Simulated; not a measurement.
Debugging a rigid scan of one bond length of AsFH4Sn, SMILES [F][SnH2][AsH2] (Python API).

Contents of `asfh4sn.xyz`:
```text
7

F    -4.56079    0.08560    0.82107
Sn   -1.45979   -0.19445   -0.96715
As    2.04711   -1.11606    2.25479
H    -1.51535   -2.66656   -3.13218
H    -0.75682    2.60136   -2.61251
H     2.09417    1.70130    3.25085
H     4.26713   -0.53989    0.29857
```

`asfh4sn.py`:
```python
# -*- coding: utf-8 -*-
import dft as az
import matplotlib.pyplot as plt
import numpy as np

geometry = az.Crystal.molecule_from_extxyz("asfh4sn.xyz")

symbols = [site.symbol for site in geometry.cartesian_sites]
start = np.array([site.position_ang for site in geometry.cartesian_sites])
axis = (start[4] - start[1]) / np.linalg.norm(start[4] - start[1])
moving = [4]
lengths, energies = [1.546, 1.616, 1.686, 1.757, 1.827, 1.897, 1.967, 2.073], []
for length in lengths:
    xyz = start.copy()
    xyz[moving] += (length - np.linalg.norm(start[4] - start[1])) * axis
    point = az.Crystal.molecule()
    for symbol, xyz in zip(symbols, xyz):
        point = point.atom(symbol, xyz.tolist())
    calc = (
        point.calculation()
        .basis(gaussian="def2-SVP")
        .functional("cam_b3lyp")
    )
    r = calc.run().report
    energies.append(r["free_energy_ev"])
    print(f"r = {length:6.3f} A  E = {energies[-1]:.5f} eV  <S^2> = {abs(r['mean_field']['state']['spin_squared']):.3f}")

fit = np.polynomial.Polynomial.fit(lengths, np.array(energies) - min(energies), 4).convert()
roots = [r.real for r in fit.deriv().roots() if abs(r.imag) < 1e-9 and fit.deriv(2)(r.real) > 0]
r_e = min(roots, key=lambda r: abs(r - lengths[int(np.argmin(energies))]))
print(f"minimum of the fit at {r_e:.4f} A, force constant {fit.deriv(2)(r_e):.2f} eV/A^2")
plt.figure(figsize=(4.5, 3))
plt.plot(lengths, np.array(energies) - min(energies), "o-")
plt.xlabel("bond length (A)")
plt.ylabel("E - E(min) (eV)")
plt.tight_layout()
plt.savefig("scan.png", dpi=100)
```

`python asfh4sn.py` gives:
```text
r =  1.546 A  E = -69428.50903 eV  <S^2> = 0.000
r =  1.616 A  E = -69428.73738 eV  <S^2> = 0.000
r =  1.686 A  E = -69428.86352 eV  <S^2> = 0.000
r =  1.757 A  E = -69428.91086 eV  <S^2> = 0.000
r =  1.827 A  E = -69428.89640 eV  <S^2> = 0.000
r =  1.897 A  E = -69428.83561 eV  <S^2> = 0.000
r =  1.967 A  E = -69428.73980 eV  <S^2> = 0.000
r =  2.073 A  E = -69428.54746 eV  <S^2> = 0.000
minimum of the fit at 1.7723 A, force constant 11.66 eV/A^2
```

No error stopped it. What is wrong with the input all the same?

The fault: lengths in bohr are read as angstrom. The change:

```diff
--- asfh4sn.xyz
+++ asfh4sn.xyz
@@ -3,7 +3,7 @@
-F    -4.56079    0.08560    0.82107
-Sn   -1.45979   -0.19445   -0.96715
-As    2.04711   -1.11606    2.25479
-H    -1.51535   -2.66656   -3.13218
-H    -0.75682    2.60136   -2.61251
-H     2.09417    1.70130    3.25085
-H     4.26713   -0.53989    0.29857
+F    -2.41350    0.04530    0.43450
+Sn   -0.77250   -0.10290   -0.51180
+As    1.08330   -0.59060    1.19320
+H    -0.80190   -1.41110   -1.65750
+H    -0.40050    1.37660   -1.38250
+H     1.10820    0.90030    1.72030
+H     2.25810   -0.28570    0.15800
```

With that change:

```console
$ python asfh4sn.py
r =  1.546 A  E = -69447.18494 eV  <S^2> = 0.000
r =  1.616 A  E = -69447.35351 eV  <S^2> = 0.000
r =  1.686 A  E = -69447.42283 eV  <S^2> = 0.000
r =  1.757 A  E = -69447.41589 eV  <S^2> = 0.000
r =  1.827 A  E = -69447.35142 eV  <S^2> = 0.000
r =  1.897 A  E = -69447.24418 eV  <S^2> = 0.000
r =  1.967 A  E = -69447.10545 eV  <S^2> = 0.000
r =  2.073 A  E = -69446.85462 eV  <S^2> = 0.000
minimum of the fit at 1.7135 A, force constant 13.93 eV/A^2
```

Total energies depend on the basis set; only differences at equal settings carry meaning. The rest of the molecule is held rigid at a force-field or estimated start geometry, and the basis set is modest; single-reference methods fail as a bond breaks. def2 sets replace the cores of elements past krypton by effective core potentials. The orbitals are restricted, so S² is zero by construction. Finished in 32 s on 1 thread of Arm Neoverse V1 (shared host), peak memory 0.33 GiB.

(A comment or docstring line of the script was reworded after the run, the code is as it ran; lines on the test bed's own set-up are left out of the output.)
